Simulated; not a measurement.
# InGa3N4: the cell at several levels of theory

How does the equilibrium cell of InGa3N4, ordered on the wurtzite lattice (Cm) with 8 atoms a cell depend on the functional? It is relaxed with PBE and r2SCAN. This is a trial cell built on a prototype, not taken from a measured structure, and it needn't be the compound's ground state.

The runs shown are made with an electronic-structure code. PAW datasets, plane waves, zero pressure. The cell comes from a prototype generator: it can be a known phase or a hypothetical one. Spin polarisation is off.

## 1. The system as given

This is the cell as the run starts from it, not yet at rest; its lengths are not the crystal's.

The symmetry is Cm (No. 8, monoclinic); conventional cell a = 11.281 Å, b = 3.051 Å, c = 5.285 Å, β = 117.9°, 10.05 Å³ an atom. Ga has 4 N at 1.87 Å; N has 3 Ga at 1.87 Å and 1 In at 1.87 Å; N has 4 Ga at 1.87 Å.

Structure file:

```cif
data_structure
_symmetry_space_group_name_H-M 'P 1'
_symmetry_Int_Tables_number 1
_cell_length_a 5.8431
_cell_length_b 5.8431
_cell_length_c 5.2853
_cell_angle_alpha 116.889
_cell_angle_beta 116.889
_cell_angle_gamma 30.273
_cell_volume 80.36
loop_
_atom_site_label
_atom_site_type_symbol
_atom_site_fract_x
_atom_site_fract_y
_atom_site_fract_z
_atom_site_occupancy
Ga1 Ga 0.00000 0.00000 0.33333 1
Ga2 Ga 0.25000 0.25000 0.91667 1
N1 N 0.81250 0.81250 0.14583 1
N2 N 0.06250 0.06250 0.72917 1
Ga3 Ga 0.50000 0.50000 0.83333 1
In1 In 0.75000 0.75000 0.41667 1
N3 N 0.31250 0.31250 0.64583 1
N4 N 0.56250 0.56250 0.22917 1
```

## 2. PBE: cell and atoms

input.yaml

```yaml
crystal:
  lattice:
    - [5.6403914523, -1.5257259235, 0.0]
    - [5.6403914523, 1.5257259235, 0.0]
    - [-2.4762532318, 0.0, 4.669287425]
  atoms:
    - { symbol: Ga, position: [0.0, 0.0, 0.3333333333] }
    - { symbol: Ga, position: [0.25, 0.25, 0.9166666667] }
    - { symbol: "N", position: [0.8125, 0.8125, 0.1458333333] }
    - { symbol: "N", position: [0.0625, 0.0625, 0.7291666667] }
    - { symbol: Ga, position: [0.5, 0.5, 0.8333333333] }
    - { symbol: In, position: [0.75, 0.75, 0.4166666667] }
    - { symbol: "N", position: [0.3125, 0.3125, 0.6458333333] }
    - { symbol: "N", position: [0.5625, 0.5625, 0.2291666667] }
kpoints:
  mp_grid: { grid: [8, 8, 6] }
hamiltonian:
  xc: pbe
scf:
  occupations: { method: fermi_dirac, width: 0.02 }
relax:
  f_tol: 0.005
  cell: {}
```

Command:

```console
$ dft run input.yaml --threads 4 --pin off --max-ram 6451MiB --backend cpu --events-out ev --progress --plain --runs-dir out
```

Log:

```text
Warning: RAYON_NUM_THREADS=4 ignored (pool sized by the plan → 4); use --threads N
Engine: dft, aarch64-unknown-linux-gnu
Pseudopotentials: kind: paw
Pseudopotential: Ga, paw, valence charge 13, recommended cutoff 420 eV (normal), Ga.paw
Pseudopotential: N, paw, valence charge 5, recommended cutoff 420 eV (normal), N.paw
Pseudopotential: In, paw, valence charge 13, recommended cutoff 420 eV (normal), In.paw
Functional definition: PBE
  parameter kappa = 0.804
  parameter beta = 0.06672455060314922
  exchange = pbe_x(kappa = kappa, mu = beta*pi^2/3)
  correlation = pbe_c(beta = beta)
Crystal: 8 atoms, lattice volume = 80.365 Å³
Basis set: ecut = 420 eV, 1573 PW (Γ), exchange–correlation on 80×80×72 points (8 copies of the dense FFT grid, shifted against one another)
Bands: 44, of which v1, the nominal top of the filled ones, is band 36 counted from 1 (35 counted from 0)
Symmetry: 2 space group operations
Space group: Cm (ITA 8), of the structure as read, at distance tolerance 4.3e-5 Å
k-points: 114 of 384 (time reversal used)
Non-local potential: Ga, projectors of the file, l = 0: 2, l = 1: 2, l = 2: 3, l = 3: 1
Non-local potential: N, projectors of the file, l = 0: 2, l = 1: 2, l = 2: 1
Non-local potential: In, projectors of the file, l = 0: 2, l = 1: 2, l = 2: 2, l = 3: 2
PAW form: soft (Blöchl's): semilocal exchange-correlation on the pseudo side does not see the compensation charge
PAW one-centre angular grid: Ga, 590 points (default); XC on 64 Gauss nodes
PAW one-centre angular grid: N, 110 points (default); XC on 64 Gauss nodes
PAW one-centre angular grid: In, 590 points (default); XC on 64 Gauss nodes
Initial density: superposition of atomic densities (neutral atoms: chi_scale 0, normalization atom), corrected by the library's trained network
Initial wavefunctions: pseudopotential atomic-orbital guess
Functional: x = pbe(κ = 0.804, μ = 0.2195149727645171), c = pbe(β = 0.06672455060314922)
SCF iter   1: F=—  HF=-18480.399992 eV  |F-HF|=—  |Δ(HF+E_count)|=         —  Δρ=3.07e-3  dr2=8.97e-3  ethr=1.77e-3  ⟨swp⟩=6.6  Hψ=21745  notcnv=0  defer=8
preconditioner: auto → Resta (q_TF=auto, 2.679 Å⁻¹)  ε∞=5.0  [insulator: Δε(μ)=2.033 eV  Ē_g=17.550 eV  σ=0.020 eV  W_gap=1.00  n_scr=22 (ndim 8)  ℏωp=35.1 eV  f_vac=0.000  D(μ)=0.00/eV (n_scr^D=0)  ε∞_Penn≈5.0]
SCF iter   2: F=—  HF=-18480.398394 eV  |F-HF|=—  |Δ(HF+E_count)|=   1.60e-3  Δρ=1.22e-3  dr2=9.89e-4  ethr=1.25e-5  ⟨swp⟩=2.0  Hψ=8331  notcnv=0  defer=348
SCF iter   3: F=—  HF=-18480.398394 eV  |F-HF|=—  |Δ(HF+E_count)|=   4.09e-8  Δρ=5.42e-4  dr2=2.54e-4  ethr=1.37e-6  ⟨swp⟩=2.1  Hψ=8754  notcnv=0  defer=348
SCF iter   4: F=—  HF=-18480.398384 eV  |F-HF|=—  |Δ(HF+E_count)|=   1.02e-5  Δρ=1.29e-4  dr2=1.44e-5  ethr=3.53e-7  ⟨swp⟩=3.0  Hψ=8837  notcnv=0  defer=348
SCF iter   5: F=—  HF=-18480.398460 eV  |F-HF|=—  |Δ(HF+E_count)|=   7.68e-5  Δρ=5.75e-5  dr2=2.48e-6  ethr=2.00e-8  ⟨swp⟩=2.0  Hψ=8655  notcnv=0  defer=348
SCF iter   6: F=—  HF=-18480.398460 eV  |F-HF|=—  |Δ(HF+E_count)|=   8.90e-7  Δρ=2.07e-5  dr2=3.17e-7  ethr=3.44e-9  ⟨swp⟩=2.0  Hψ=8757  notcnv=0  defer=348
SCF iter   7: F=-18480.398460 eV  HF=-18480.398460 eV  |F-HF|=9.88e-9  |Δ(HF+E_count)|=   1.02e-7  Δρ=7.93e-6  dr2=4.85e-8  ethr=1.39e-10  ⟨swp⟩=4.7  Hψ=17885  notcnv=0
SCF 1 converged in 7 iterations: F = -18480.398460 eV  dr2 = 4.85e-8
relax step   1: F+E_penalty+E_count = -18480.39845969 eV  Δ(F+E_penalty+E_count) = +0.000e0 eV  max|allowed force component| = 5.934e0 eV/Å  Δτ_max = 0.0000 Å  P = +69.212 GPa  Ω = 80.365 Å³  (7 SCF iters, dr2 threshold 1.00e-7 eV, accepted)
Crystal: 8 atoms, lattice volume = 92.528 Å³
Basis set: ecut = 420 eV, 1817 PW (Γ), exchange–correlation on 80×80×72 points (8 copies of the dense FFT grid, shifted against one another)
Initial density: handed on by an earlier stage of this run
Initial wavefunctions: those handed on with the density
iter 1 solved again at ethr=1.74e-3 eV; its pass at ethr=3.10e-3 eV (dr2=1.25e0 eV) is discarded
SCF iter   1: F=—  HF=-18484.647640 eV  |F-HF|=—  |Δ(HF+E_count)|=         —  Δρ=3.51e-2  dr2=1.25e0  ethr=1.74e-3  ⟨swp⟩=1.3  Hψ=29700  notcnv=0
preconditioner: auto → Resta (q_TF=auto, 2.617 Å⁻¹)  ε∞=4.9  [insulator: Δε(μ)=1.137 eV  Ē_g=16.559 eV  σ=0.020 eV  W_gap=1.00  n_scr=34 (ndim 8)  ℏωp=32.8 eV  f_vac=0.023  D(μ)=0.00/eV (n_scr^D=0)  ε∞_Penn≈4.9]
SCF iter   2: F=—  HF=-18484.314603 eV  |F-HF|=—  |Δ(HF+E_count)|=   3.33e-1  Δρ=8.47e-3  dr2=6.93e-2  ethr=1.74e-3  ⟨swp⟩=2.1  Hψ=7360  notcnv=0  defer=1
SCF iter   3: F=—  HF=-18484.311367 eV  |F-HF|=—  |Δ(HF+E_count)|=   3.24e-3  Δρ=4.41e-3  dr2=1.51e-2  ethr=9.62e-5  ⟨swp⟩=2.6  Hψ=9912  notcnv=0  defer=315
SCF iter   4: F=—  HF=-18484.315397 eV  |F-HF|=—  |Δ(HF+E_count)|=   4.03e-3  Δρ=1.10e-3  dr2=1.26e-3  ethr=2.09e-5  ⟨swp⟩=2.7  Hψ=7313  notcnv=0  defer=315
SCF iter   5: F=—  HF=-18484.315608 eV  |F-HF|=—  |Δ(HF+E_count)|=   2.11e-4  Δρ=5.24e-4  dr2=2.18e-4  ethr=1.75e-6  ⟨swp⟩=2.0  Hψ=9231  notcnv=0  defer=315
SCF iter   6: F=—  HF=-18484.315702 eV  |F-HF|=—  |Δ(HF+E_count)|=   9.36e-5  Δρ=2.06e-4  dr2=4.07e-5  ethr=3.02e-7  ⟨swp⟩=2.0  Hψ=8805  notcnv=0  defer=315
SCF iter   7: F=—  HF=-18484.315730 eV  |F-HF|=—  |Δ(HF+E_count)|=   2.80e-5  Δρ=8.63e-5  dr2=6.55e-6  ethr=5.65e-8  ⟨swp⟩=2.3  Hψ=8579  notcnv=0  defer=315
SCF iter   8: F=-18484.315734 eV  HF=-18484.315733 eV  |F-HF|=4.13e-7  |Δ(HF+E_count)|=   3.56e-6  Δρ=2.46e-5  dr2=4.67e-7  ethr=1.11e-9  ⟨swp⟩=3.8  Hψ=22674  notcnv=0
SCF 2 converged in 8 iterations: F = -18484.315734 eV  dr2 = 4.67e-7
relax step   2: F+E_penalty+E_count = -18484.31573374 eV  Δ(F+E_penalty+E_count) = -3.917e0 eV  max|allowed force component| = 1.076e0 eV/Å  Δτ_max = 0.1120 Å  P = +18.835 GPa  Ω = 92.528 Å³  energy of the carried Pulay correction = -4.214e-2 eV  (8 SCF iters, dr2 threshold 8.00e-7 eV, accepted)
Crystal: 8 atoms, lattice volume = 98.245 Å³
Basis set: ecut = 420 eV, 1941 PW (Γ), exchange–correlation on 80×80×72 points (8 copies of the dense FFT grid, shifted against one another)
iter 1 solved again at ethr=2.40e-4 eV; its pass at ethr=3.10e-3 eV (dr2=1.73e-1 eV) is discarded
SCF iter   1: F=—  HF=-18484.794045 eV  |F-HF|=—  |Δ(HF+E_count)|=         —  Δρ=1.26e-2  dr2=1.73e-1  ethr=2.40e-4  ⟨swp⟩=2.0  Hψ=27475  notcnv=0
preconditioner: auto → Resta (q_TF=auto, 2.591 Å⁻¹)  ε∞=4.9  [insulator: Δε(μ)=0.928 eV  Ē_g=16.106 eV  σ=0.020 eV  W_gap=1.00  n_scr=34 (ndim 8)  ℏωp=31.8 eV  f_vac=0.015  D(μ)=0.00/eV (n_scr^D=0)  ε∞_Penn≈4.9]
SCF iter   2: F=—  HF=-18484.748555 eV  |F-HF|=—  |Δ(HF+E_count)|=   4.55e-2  Δρ=2.76e-3  dr2=7.19e-3  ethr=2.40e-4  ⟨swp⟩=2.1  Hψ=7295  notcnv=0
SCF iter   3: F=—  HF=-18484.749223 eV  |F-HF|=—  |Δ(HF+E_count)|=   6.68e-4  Δρ=1.64e-3  dr2=2.22e-3  ethr=9.99e-6  ⟨swp⟩=2.1  Hψ=9496  notcnv=0
SCF iter   4: F=—  HF=-18484.749960 eV  |F-HF|=—  |Δ(HF+E_count)|=   7.37e-4  Δρ=3.95e-4  dr2=1.78e-4  ethr=3.08e-6  ⟨swp⟩=2.0  Hψ=7811  notcnv=0
SCF iter   5: F=—  HF=-18484.750012 eV  |F-HF|=—  |Δ(HF+E_count)|=   5.17e-5  Δρ=1.90e-4  dr2=2.81e-5  ethr=2.47e-7  ⟨swp⟩=2.0  Hψ=9093  notcnv=0
SCF iter   6: F=—  HF=-18484.750019 eV  |F-HF|=—  |Δ(HF+E_count)|=   6.64e-6  Δρ=6.93e-5  dr2=4.50e-6  ethr=3.90e-8  ⟨swp⟩=2.0  Hψ=9116  notcnv=0
SCF iter   7: F=—  HF=-18484.750023 eV  |F-HF|=—  |Δ(HF+E_count)|=   4.66e-6  Δρ=3.19e-5  dr2=1.08e-6  ethr=1.11e-9  ⟨swp⟩=5.0  Hψ=21759  notcnv=0
SCF iter   8: F=-18484.750024 eV  HF=-18484.750024 eV  |F-HF|=1.91e-9  |Δ(HF+E_count)|=   3.15e-7  Δρ=1.08e-5  dr2=1.09e-7  ethr=1.11e-9  ⟨swp⟩=5.0  Hψ=18560  notcnv=0
SCF 3 converged in 8 iterations: F = -18484.750024 eV  dr2 = 1.09e-7
relax step   3: F+E_penalty+E_count = -18484.75002351 eV  Δ(F+E_penalty+E_count) = -4.343e-1 eV  max|allowed force component| = 3.241e-1 eV/Å  Δτ_max = 0.0266 Å  P = +5.155 GPa  Ω = 98.245 Å³  energy of the carried Pulay correction = -5.997e-2 eV  (8 SCF iters, dr2 threshold 8.00e-7 eV, accepted)
[... 12 lines left out ...]
relax step   4: F+E_penalty+E_count = -18484.78549928 eV  Δ(F+E_penalty+E_count) = -3.548e-2 eV  max|allowed force component| = 8.868e-2 eV/Å  Δτ_max = 0.0130 Å  P = -0.954 GPa  Ω = 101.490 Å³  energy of the carried Pulay correction = -6.961e-2 eV  (7 SCF iters, dr2 threshold 8.00e-7 eV, accepted)
[... 12 lines left out ...]
relax step   5: F+E_penalty+E_count = -18484.79043460 eV  Δ(F+E_penalty+E_count) = -4.935e-3 eV  max|allowed force component| = 1.054e-2 eV/Å  Δτ_max = 0.0055 Å  P = -0.028 GPa  Ω = 100.950 Å³  energy of the carried Pulay correction = -6.803e-2 eV  (6 SCF iters, dr2 threshold 8.00e-7 eV, accepted)
[... 9 lines left out ...]
relax step   6: F+E_penalty+E_count = -18484.79049261 eV  Δ(F+E_penalty+E_count) = -5.801e-5 eV  max|allowed force component| = 7.787e-4 eV/Å  Δτ_max = 0.0007 Å  P = +0.000 GPa  Ω = 100.935 Å³  energy of the carried Pulay correction = -6.798e-2 eV  (5 SCF iters, dr2 threshold 9.39e-9 eV, accepted)
[... 14 lines left out ...]
relax step   7: F+E_penalty+E_count = -18484.96953255 eV  Δ(F+E_penalty+E_count) = -1.790e-1 eV  max|allowed force component| = 1.776e-2 eV/Å  Δτ_max = 0.0000 Å  P = +2.102 GPa  Ω = 100.935 Å³  stress off target by 2.16e0 GPa  SCF on the basis re-selected at this cell (its energy is not comparable with the rows above)  (9 SCF iters)
[... 12 lines left out ...]
relax step   8: F+E_penalty+E_count = -18484.97458628 eV  Δ(F+E_penalty+E_count) = -5.054e-3 eV  max|allowed force component| = 9.749e-3 eV/Å  Δτ_max = 0.0027 Å  P = +0.182 GPa  Ω = 102.156 Å³  energy of the carried Pulay correction = -3.625e-3 eV  (6 SCF iters, dr2 threshold 8.00e-7 eV, accepted)
[... 9 lines left out ...]
relax step   9: F+E_penalty+E_count = -18484.97430490 eV  Δ(F+E_penalty+E_count) = +2.814e-4 eV  max|allowed force component| = 1.811e-3 eV/Å  Δτ_max = 0.0008 Å  P = +0.006 GPa  Ω = 102.272 Å³  energy of the carried Pulay correction = -3.987e-3 eV  (5 SCF iters, dr2 threshold 1.00e-7 eV, accepted)
iter 1 solved again at ethr=4.08e-8 eV; its pass at ethr=3.10e-3 eV (dr2=2.94e-5 eV) is discarded
SCF iter   1: F=—  HF=-18484.976478 eV  |F-HF|=—  |Δ(HF+E_count)|=         —  Δρ=4.10e-4  dr2=4.64e-6  ethr=4.08e-8  ⟨swp⟩=3.0  Hψ=33538  notcnv=0
preconditioner: auto → Resta (q_TF=auto, 2.573 Å⁻¹)  ε∞=4.9  [insulator: Δε(μ)=0.857 eV  Ē_g=15.841 eV  σ=0.020 eV  W_gap=1.00  n_scr=34 (ndim 8)  ℏωp=31.2 eV  f_vac=0.011  D(μ)=0.00/eV (n_scr^D=0)  ε∞_Penn≈4.9]
SCF iter   2: F=—  HF=-18484.977868 eV  |F-HF|=—  |Δ(HF+E_count)|=   1.39e-3  Δρ=2.08e-4  dr2=1.29e-6  ethr=6.45e-9  ⟨swp⟩=2.0  Hψ=6653  notcnv=0
SCF iter   3: F=—  HF=-18484.978328 eV  |F-HF|=—  |Δ(HF+E_count)|=   4.60e-4  Δρ=3.75e-5  dr2=1.17e-7  ethr=1.79e-9  ⟨swp⟩=2.9  Hψ=9154  notcnv=0
SCF iter   4: F=—  HF=-18484.978342 eV  |F-HF|=—  |Δ(HF+E_count)|=   1.40e-5  Δρ=3.28e-6  dr2=4.89e-9  ethr=1.63e-10  ⟨swp⟩=2.0  Hψ=9040  notcnv=0
SCF iter   5: F=—  HF=-18484.978342 eV  |F-HF|=—  |Δ(HF+E_count)|=   1.67e-8  Δρ=1.39e-6  dr2=1.04e-9  ethr=6.79e-12  ⟨swp⟩=2.0  Hψ=9039  notcnv=0
SCF iter   6: F=—  HF=-18484.978342 eV  |F-HF|=—  |Δ(HF+E_count)|=   1.06e-8  Δρ=4.62e-7  dr2=3.16e-10  ethr=1.44e-12  ⟨swp⟩=2.3  Hψ=9007  notcnv=0
SCF iter   7: F=-18484.978342 eV  HF=-18484.978342 eV  |F-HF|=3.64e-11  |Δ(HF+E_count)|=  3.24e-10  Δρ=2.54e-7  dr2=7.98e-11  ethr=1.00e-12  ⟨swp⟩=3.0  Hψ=19655  notcnv=0
SCF 10 converged in 7 iterations: F = -18484.978342 eV  dr2 = 7.98e-11
relax step  10: F+E_penalty+E_count = -18484.97834243 eV  Δ(F+E_penalty+E_count) = -4.038e-3 eV  max|allowed force component| = 1.857e-3 eV/Å  Δτ_max = 0.0000 Å  P = +0.007 GPa  Ω = 102.272 Å³  stress off target by 1.59e-2 GPa  SCF on the basis re-selected at this cell (its energy is not comparable with the rows above)  (7 SCF iters)
basis re-selected at this cell: Δ(F+E_penalty+E_count) = -4.038e-3 eV, ΔP = +0.002 GPa vs the last step (what re-selecting the basis moved, of the pressure what is left beyond the Pulay correction that the steps carried, after the strain that the cell walked since its last selection, with what the two solves' SCF thresholds leave and, on support functions, any second-order correction that the steps lacked; it is no measure of the basis error at this ecutwfc). This SCF's stress stands 1.59e-2 GPa from its target on what of the cell is left free (relax.cell.stress_tol is 5.00e-2 GPa) and its largest allowed force component is 1.86e-3 eV/Å (relax.f_tol is 5.00e-3 eV/Å): within both
SCF converged after 7 iterations
Free energy (F): -18484.978342 eV
Harris-Foulkes:  -18484.978342 eV  (|F-HF|=3.64e-11)
Internal energy: -18484.978342 eV  (E = F + TS)
E sigma→0 (E₀):  -18484.978342 eV
Fermi energy:    9.759616 eV
--- Per-component energies (eV) ---
  E_band       = -44.758839
  E_kinetic    = 1110.166405
  E_local      = -7268.641359  (includes V_loc(G=0)·N_el)
  E_nonlocal   = 1838.227359
  E_hartree    = 3245.499607
  E_xc         = -658.831976
  E_vxc        = -574.439354  (∫ρ·V_xc dr)
  E_paw        = -10647.046529  (= ΣΔE_a)
  E_vpaw       = -1641.071340  (= ΣTr[D̂ρ^β])
  E_aug_tail   = 0.000083  (compensation charges beyond the density's cutoff)
  E_ewald      = -6104.351931
  E_smearing   = -0.000000  (= −TS)
  E_closure    = -0.000000  (closes the sum)
  Σ components = -18484.978342   (vs F -18484.978342, Δ=0.00e0)
--- Forces (eV/Å), atoms counted from 1 ---
  atom   1  Ga    -0.00030709     0.00000000     0.00090794
  atom   2  Ga    -0.00123910    -0.00000000    -0.00185665
  atom   3  N      0.00056019     0.00000000    -0.00023474
  atom   4  N      0.00020726    -0.00000000     0.00073294
  atom   5  Ga     0.00108406     0.00000000     0.00022870
  atom   6  In    -0.00009275    -0.00000000     0.00177748
  atom   7  N     -0.00132083     0.00000000    -0.00115785
  atom   8  N      0.00110802    -0.00000000    -0.00039799
  max |Σ_I F_I| component: 2.44e-7 eV/Å
--- Stress (GPa, compression-positive) ---
        0.005045       0.000000      -0.004301
        0.000000       0.015888       0.000000
       -0.004301       0.000000       0.001465
  P = ⅓ Tr σ = 0.0075 GPa (0.075 kbar)
--- Relaxed structure (8 steps of the walk, 8 accepted, 2 SCFs on fresh bases) ---
  F+E_penalty+E_count = -18484.97834243 eV   max|allowed force component| = 1.857e-3 eV/Å   (the final SCF, on the basis selected at the relaxed cell)
  cell:  # Å, volume = 102.2724 Å³
    - [6.0985316183290355, -1.6510115555293383, -0.0006635653928258623]
    - [6.0985316183290355, 1.6510115555293383, -0.0006635653928258623]
    - [-2.677935943702434, 2.2575117946453413e-17, 5.078995902217502]
  atoms:
    - { symbol: Ga, position: [-0.004249631867645251, -0.004249631867645251, 0.32801135584399255] }
    - { symbol: Ga, position: [0.25165532176914185, 0.25165532176914185, 0.9154306653652039] }
    - { symbol: N, position: [0.8123994873921533, 0.8123994873921533, 0.1276936795047617] }
    - { symbol: N, position: [0.06329250977623653, 0.06329250977623653, 0.7268352160884721] }
    - { symbol: Ga, position: [0.5036569819704004, 0.5036569819704004, 0.837763009269206] }
    - { symbol: In, position: [0.7497688063416592, 0.7497688063416592, 0.41896877638978347] }
    - { symbol: N, position: [0.32286214466087126, 0.32286214466087126, 0.6756565424702253] }
    - { symbol: N, position: [0.5506143799571825, 0.5506143799571825, 0.21964075506835395] }
```

Wall time 1.8 min (4 threads of Arm Neoverse V1, shared host); peak memory 0.71 GiB.

Ionic steps:

```csv
step,energy change (meV/atom),largest force (eV/Å),pressure (GPa),volume (Å³/atom)
1,0.0,5.9344,69.21,10.046
2,-489.7,1.0764,18.84,11.566
3,-543.9,0.3241,5.16,12.281
4,-548.4,0.0887,-0.95,12.686
5,-549.0,0.0105,-0.03,12.619
6,-549.0,0.0008,0.00,12.617
7,-571.4,0.0178,2.10,12.617
8,-572.0,0.0097,0.18,12.769
9,-572.0,0.0018,0.01,12.784
10,-572.5,0.0019,0.01,12.784
```

Steps 7, 10 solve the same cell on a plane-wave basis chosen anew, so the energy can jump there without a move.

The table lists every geometry solved, with passes on a fresh basis, whose energies don't compare exactly with the rows above.

|  | before | after | change |
| --- | --- | --- | --- |
| a (Å) | 11.281 | 12.197 | +8.12 % |
| b (Å) | 3.051 | 3.302 | +8.21 % |
| c (Å) | 5.285 | 5.742 | +8.64 % |
| β (°) | 117.938 | 117.807 | -0.11 % |
| volume (Å³/atom) | 10.046 | 12.784 | +27.26 % |
| shortest distance (Å) | 1.869 | 1.940 | +3.84 % |
| space group | Cm | Cm | same |

(Continued in part 2 of 2.)
